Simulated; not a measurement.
**Li + BrH (LiHBr) radical: an exchange reaction of three atoms**

Aim: map the energy of Li + BrH (the system Li + BrH), spin multiplicity 2 over two coordinates, and find its wells, ridges and stiffness.

The runs use an electronic-structure code; UKS PBE0-D4/def2-SVPD.

## Step 1: The part Li radical alone

File input.yaml:

```yaml
crystal:
  periodic: [false, false, false]
  atoms:
    - { symbol: Li, position_ang: [0.0, 0.0, 0.0] }
magnetization:
  spin_polarized: true
  initial_magnetization: 1
basis:
  gaussian: { orbitals: def2-SVPD }
hamiltonian:
  xc: pbe0
```

The run is started by

```bash
> dft run input.yaml --threads 1 --pin off --max-ram 2560MiB --backend cpu --events-out ev --progress --plain --runs-dir out
```

The log of the run:

```text
Warning: RAYON_NUM_THREADS=1 ignored (pool sized by the plan → 1); use --threads N
Engine: dft, x86_64-unknown-linux-gnu
Functional definition: PBE0
  parameter a = 0.25
  parameter kappa = 0.804
  parameter beta = 0.06672455060314922
  exchange = (1 - a)*pbe_x(kappa = kappa, mu = beta*pi^2/3) + a*exact_x
  correlation = pbe_c(beta = beta)
50 factors; integrals over basis functions are off by at most 2.4e-5 eV
mean field evaluation 1: about -202.9758 eV, gradient 3.2e-1 eV
mean field evaluation 2: about -202.9757 eV, gradient 3.2e-1 eV
mean field evaluation 4: about -202.9811 eV, gradient 6.2e-2 eV
mean field evaluation 8: about -202.9813 eV, gradient 4.0e-6 eV
mean field -202.98131957 eV, -7.4594259085 hartree, gradient 4.0e-6 eV, S^2 0.750000; 0 other end points of the search recorded, 0 dependent functions left out
reference -202.98134994 eV, -7.4594270246 hartree; 2, 1 occupied and 10, 11 virtual orbitals, 50 factors
Total energy: -202.98134994 eV, -7.4594270246 hartree
```

Run time: 0.13 s. Hardware: 1 thread of Intel Xeon 6975P-C (Granite Rapids), shared host; peak memory 0.083 GiB.

## Step 2: The part HBr alone

File input.yaml:

```yaml
crystal:
  periodic: [false, false, false]
  atoms:
    - { symbol: Br, position_ang: [0.0, 0.0, 0.0] }
    - { symbol: H, position_ang: [1.51, 0.0, 0.0] }
basis:
  gaussian: { orbitals: def2-SVPD }
hamiltonian:
  xc: pbe0
  dispersion: d4
output:
  forces: true
relax:
  f_tol: 0.003
  max_steps: 120
```

The run is started by

```bash
> dft run input.yaml --threads 1 --pin off --max-ram 2560MiB --backend cpu --events-out ev --progress --plain --runs-dir out
```

The log of the run, cut to the lines that bear on the results:

```text
Warning: RAYON_NUM_THREADS=1 ignored (pool sized by the plan → 1); use --threads N
[...]
Functional definition: PBE0
[...]
498 factors; integrals over basis functions are off by at most 5.8e-4 eV
[...]
mean field -70046.09452384 eV, -2574.1464948028 hartree, gradient 2.0e-5 eV, S^2 0.000000; 0 other end points of the search recorded, 0 dependent functions left out
[...]
reference -70046.09455717 eV, -2574.1464960277 hartree; 18, 18 occupied and 31, 31 virtual orbitals, 498 factors
relax step   1: F+E_penalty+E_count = -70046.10007212 eV  Δ(F+E_penalty+E_count) = +0.000e0 eV  max|allowed force component| = 1.838e0 eV/Å  Δτ_max = 0.0000 Å  (22 SCF iters, accepted)
[...]
relax step   4: F+E_penalty+E_count = -70046.18523746 eV  Δ(F+E_penalty+E_count) = +6.981e-7 eV  max|allowed force component| = 7.317e-3 eV/Å  Δτ_max = 0.0002 Å  (17 SCF iters, rejected (line search))
[...]
relax step   5: F+E_penalty+E_count = -70046.18523848 eV  Δ(F+E_penalty+E_count) = -3.195e-7 eV  max|allowed force component| = 6.419e-6 eV/Å  Δτ_max = 0.0001 Å  (17 SCF iters, accepted)
498 factors; integrals over basis functions are off by at most 5.6e-4 eV
mean field -70046.17971811 eV, -2574.1496256348 hartree, gradient 2.9e-6 eV, S^2 0.000000; 1 other end points of the search recorded, 0 dependent functions left out
[...]
reference -70046.17975167 eV, -2574.1496268678 hartree; 18, 18 occupied and 31, 31 virtual orbitals, 498 factors
Total energy: -70046.18527203 eV, -2574.1498297375 hartree
Atom 0 at     0.043150     0.000000    -0.000000 Å, force     0.000006     0.000000     0.000000 eV/Å
Atom 1 at     1.466850    -0.000000     0.000000 Å, force    -0.000006     0.000000    -0.000000 eV/Å
Dipole moment:     0.185130     0.000000    -0.000000 e Å
```

It took 2.9 s on 1 thread of Intel Xeon 6975P-C (Granite Rapids), shared host; peak memory 0.11 GiB.

The steps of the relaxation:

```csv
step,energy from step 1 (eV),largest force component (eV/Å)
1,0.0000,1.8378
2,-0.0851,0.0747
3,-0.0852,0.0041
4,-0.0852,0.0073
5,-0.0852,0.0000
```

The bond:

| bond | before (Å) | after (Å) | change (Å) |
| --- | --- | --- | --- |
| Br1–H2 | 1.510 | 1.424 | -0.086 |

## Step 3: The grid

The axes are (1) distance Li1–Br2: 17 values from 1.984 to 3.584 Å; (2) distance Br2–H3: 17 values from 1.208 to 2.808 Å.

Nothing else is relaxed (the angle Li1–Br2–H3 is fixed at 180 degrees). Energies count from Li far from the relaxed BrH (each part in its own basis).

Below, 3 of the grid's runs; all are launched alike.

## Step 4: The run at distance Li1–Br2 = 2.028 Å, distance Br2–H3 = 1.858 Å

File input.yaml:

```yaml
crystal:
  periodic: [false, false, false]
  atoms:
    - { symbol: Li, position_ang: [-2.028, 0.0, 0.0] }
    - { symbol: Br, position_ang: [0.0, 0.0, 0.0] }
    - { symbol: H, position_ang: [1.858, 0.0, 0.0] }
magnetization:
  spin_polarized: true
  initial_magnetization: 1
basis:
  gaussian: { orbitals: def2-SVPD }
hamiltonian:
  xc: pbe0
  dispersion: d4
output:
  forces: true
```

The run is started by

```bash
> dft run input.yaml --threads 1 --pin off --max-ram 2560MiB --backend cpu --events-out ev --progress --plain --runs-dir out
```

The log of the run, cut to the lines that bear on the results:

```text
Warning: RAYON_NUM_THREADS=1 ignored (pool sized by the plan → 1); use --threads N
[...]
Functional definition: PBE0
[...]
639 factors; integrals over basis functions are off by at most 1.3e-3 eV
[...]
mean field -70248.98284767 eV, -2581.6025031809 hartree, gradient 1.1e-5 eV, S^2 0.754303; 0 other end points of the search recorded, 0 dependent functions left out
[...]
reference -70248.98289010 eV, -2581.6025047404 hartree; 20, 19 occupied and 41, 42 virtual orbitals, 639 factors
Total energy: -70249.00296422 eV, -2581.6032424508 hartree
Atom 0 at    -2.028000     0.000000     0.000000 Å, force    -1.975230     0.000000     0.000000 eV/Å
Atom 1 at     0.000000     0.000000     0.000000 Å, force     0.658488    -0.000000    -0.000000 eV/Å
Atom 2 at     1.858000     0.000000     0.000000 Å, force     1.316742     0.000000     0.000000 eV/Å
Dipole moment:    -1.592707    -0.000000    -0.000000 e Å
```

Run time: 1.8 s. Hardware: 1 thread of Intel Xeon 6975P-C (Granite Rapids), shared host; peak memory 0.15 GiB.

On the map this point reads 16 kJ/mol.

## Step 5: Point distance Li1–Br2 = 2.852 Å, distance Br2–H3 = 1.472 Å

File input.yaml:

```yaml
crystal:
  periodic: [false, false, false]
  atoms:
    - { symbol: Li, position_ang: [-2.852, 0.0, 0.0] }
    - { symbol: Br, position_ang: [0.0, 0.0, 0.0] }
    - { symbol: H, position_ang: [1.472, 0.0, 0.0] }
magnetization:
  spin_polarized: true
  initial_magnetization: 1
basis:
  gaussian: { orbitals: def2-SVPD }
hamiltonian:
  xc: pbe0
  dispersion: d4
output:
  forces: true
```

The run is started by

```bash
> dft run input.yaml --threads 1 --pin off --max-ram 2560MiB --backend cpu --events-out ev --progress --plain --runs-dir out
```

The log of the run, cut to the lines that bear on the results:

```text
Warning: RAYON_NUM_THREADS=1 ignored (pool sized by the plan → 1); use --threads N
[...]
Functional definition: PBE0
[...]
641 factors; integrals over basis functions are off by at most 1.2e-3 eV
[...]
mean field -70249.14585210 eV, -2581.6084934833 hartree, gradient 7.4e-5 eV, S^2 0.751252; 0 other end points of the search recorded, 0 dependent functions left out
[...]
reference -70249.14589393 eV, -2581.6084950206 hartree; 20, 19 occupied and 41, 42 virtual orbitals, 641 factors
Total energy: -70249.16879387 eV, -2581.6093365779 hartree
Atom 0 at    -2.852000     0.000000     0.000000 Å, force    -0.157486     0.000000     0.000000 eV/Å
Atom 1 at     0.000000     0.000000     0.000000 Å, force     0.150437    -0.000000    -0.000000 eV/Å
Atom 2 at     1.472000     0.000000     0.000000 Å, force     0.007049     0.000000     0.000000 eV/Å
Dipole moment:     0.012084    -0.000000    -0.000000 e Å
```

Wall time 1.8 s (1 thread of Intel Xeon 6975P-C (Granite Rapids), shared host); peak memory 0.15 GiB.

That is −0.21 kJ/mol from the zero.

## Step 6: Grid point distance Li1–Br2 = 2.166 Å, distance Br2–H3 = 2.808 Å

File input.yaml:

```yaml
crystal:
  periodic: [false, false, false]
  atoms:
    - { symbol: Li, position_ang: [-2.166, 0.0, 0.0] }
    - { symbol: Br, position_ang: [0.0, 0.0, 0.0] }
    - { symbol: H, position_ang: [2.808, 0.0, 0.0] }
magnetization:
  spin_polarized: true
  initial_magnetization: 1
basis:
  gaussian: { orbitals: def2-SVPD }
hamiltonian:
  xc: pbe0
  dispersion: d4
output:
  forces: true
```

The run is started by

```bash
> dft run input.yaml --threads 1 --pin off --max-ram 2560MiB --backend cpu --events-out ev --progress --plain --runs-dir out
```

The log of the run, cut to the lines that bear on the results:

```text
Warning: RAYON_NUM_THREADS=1 ignored (pool sized by the plan → 1); use --threads N
[...]
Functional definition: PBE0
[...]
639 factors; integrals over basis functions are off by at most 4.5e-4 eV
[...]
mean field -70249.54538281 eV, -2581.6231759661 hartree, gradient 5.8e-5 eV, S^2 0.750627; 0 other end points of the search recorded, 0 dependent functions left out
[...]
reference -70249.54541362 eV, -2581.6231770985 hartree; 20, 19 occupied and 41, 42 virtual orbitals, 639 factors
Total energy: -70249.56838268 eV, -2581.6240211957 hartree
Atom 0 at    -2.166000     0.000000     0.000000 Å, force    -0.188791     0.000000     0.000000 eV/Å
Atom 1 at     0.000000     0.000000     0.000000 Å, force     0.112728    -0.000000    -0.000000 eV/Å
Atom 2 at     2.808000     0.000000     0.000000 Å, force     0.076062     0.000000     0.000000 eV/Å
Dipole moment:    -1.552979     0.000000    -0.000000 e Å
```

Run time: 2.1 s. Hardware: 1 thread of Intel Xeon 6975P-C (Granite Rapids), shared host; peak memory 0.15 GiB.

That is −39 kJ/mol from the zero.

## Step 7: The map

289 points were computed. Energies in kJ/mol, from Li far from the relaxed BrH (each part in its own basis); the table lists every other line.

```tsv
distance Br2–H3 (Å) ↓, distance Li1–Br2 (Å) →	1.984	2.091	2.248	2.431	2.634	2.852	3.085	3.329	3.584
2.808	−19	−35	−38	−24	3	35	69	104	137
2.553	−16	−32	−35	−22	4	36	70	103	136
2.309	−9	−26	−30	−17	8	38	70	101	131
2.076	3	−14	−20	−9	12	39	66	92	115
1.858	25	6	−3	2	16	34	50	65	78
1.655	58	33	15	8	10	14	19	23	28
1.472	84	55	28	12	4	0	−4	−5	−5
1.315	125	95	66	47	35	27	21	16	15
1.208	198	168	141	121	109	100	92	87	85
```

The dipole moment (D) at each point:

```
distance Br2–H3 (Å) ↓, distance Li1–Br2 (Å) →  1.984  2.091  2.248  2.431  2.634  2.852  3.085  3.329  3.584
                                        2.808    6.7    7.2    7.8    8.6    9.5   10.5   11.6   12.8   14.0
                                        2.553    6.9    7.3    8.0    8.8    9.7   10.7   11.8   12.9   13.9
                                        2.309    7.2    7.6    8.2    9.0    9.9   10.8   11.7   12.5   12.9
                                        2.076    7.5    7.8    8.4    9.1    9.7   10.3   10.6   10.4    9.9
                                        1.858    7.5    7.8    8.1    8.3    8.2    7.7    7.1    6.4    5.6
                                        1.655    5.6    5.3    4.9    4.4    3.9    3.4    2.8    2.3    1.8
                                        1.472    0.1    0.0    0.0    0.0    0.0    0.1    0.1    0.1    0.1
                                        1.315    3.8    3.5    3.1    2.6    2.2    1.8    1.4    1.1    0.9
                                        1.208    4.8    4.5    4.1    3.5    3.0    2.4    1.9    1.4    1.1
```

Energy (kJ/mol) at eleven even steps along the easiest path on the interpolated surface, from its minimum near distance Li1–Br2 = 2.166 Å, distance Br2–H3 = 2.808 Å: −39, −37, −32, −24, −8, 8, 4, 0, −4, −6, −6.

## Step 8: Outcome

| quantity | value |
| --- | --- |
| lowest point | distance Li1–Br2 = 2.166 Å, distance Br2–H3 = 2.808 Å, −39 kJ/mol |
| highest computed point | distance Li1–Br2 = 1.984 Å, distance Br2–H3 = 1.208 Å, 236 kJ/mol above the lowest |
| dipole moment (D) | 0.0 at distance Li1–Br2 = 2.166 Å, distance Br2–H3 = 1.472 Å to 14.0 at distance Li1–Br2 = 3.584 Å, distance Br2–H3 = 2.679 Å; 7.5 at the lowest point |
| time for the whole task | 11 min on 1 thread, shared host |

In words: The lowest computed point is at distance Li1–Br2 = 2.166 Å, distance Br2–H3 = 2.808 Å, −39 kJ/mol from Li far from the relaxed BrH (each part in its own basis). It lies at the edge of the scanned range, so the true minimum may lie outside. The highest computed point, distance Li1–Br2 = 1.984 Å, distance Br2–H3 = 1.208 Å, lies 236 kJ/mol above the lowest. Two valleys reach the map's edge, at distance Li1–Br2 = 2.166 Å, distance Br2–H3 = 2.808 Å and at distance Li1–Br2 = 3.584 Å, distance Br2–H3 = 1.472 Å. On the interpolated surface the pass between them lies about 47 kJ/mol above the first of these points and 15 kJ/mol above the second.
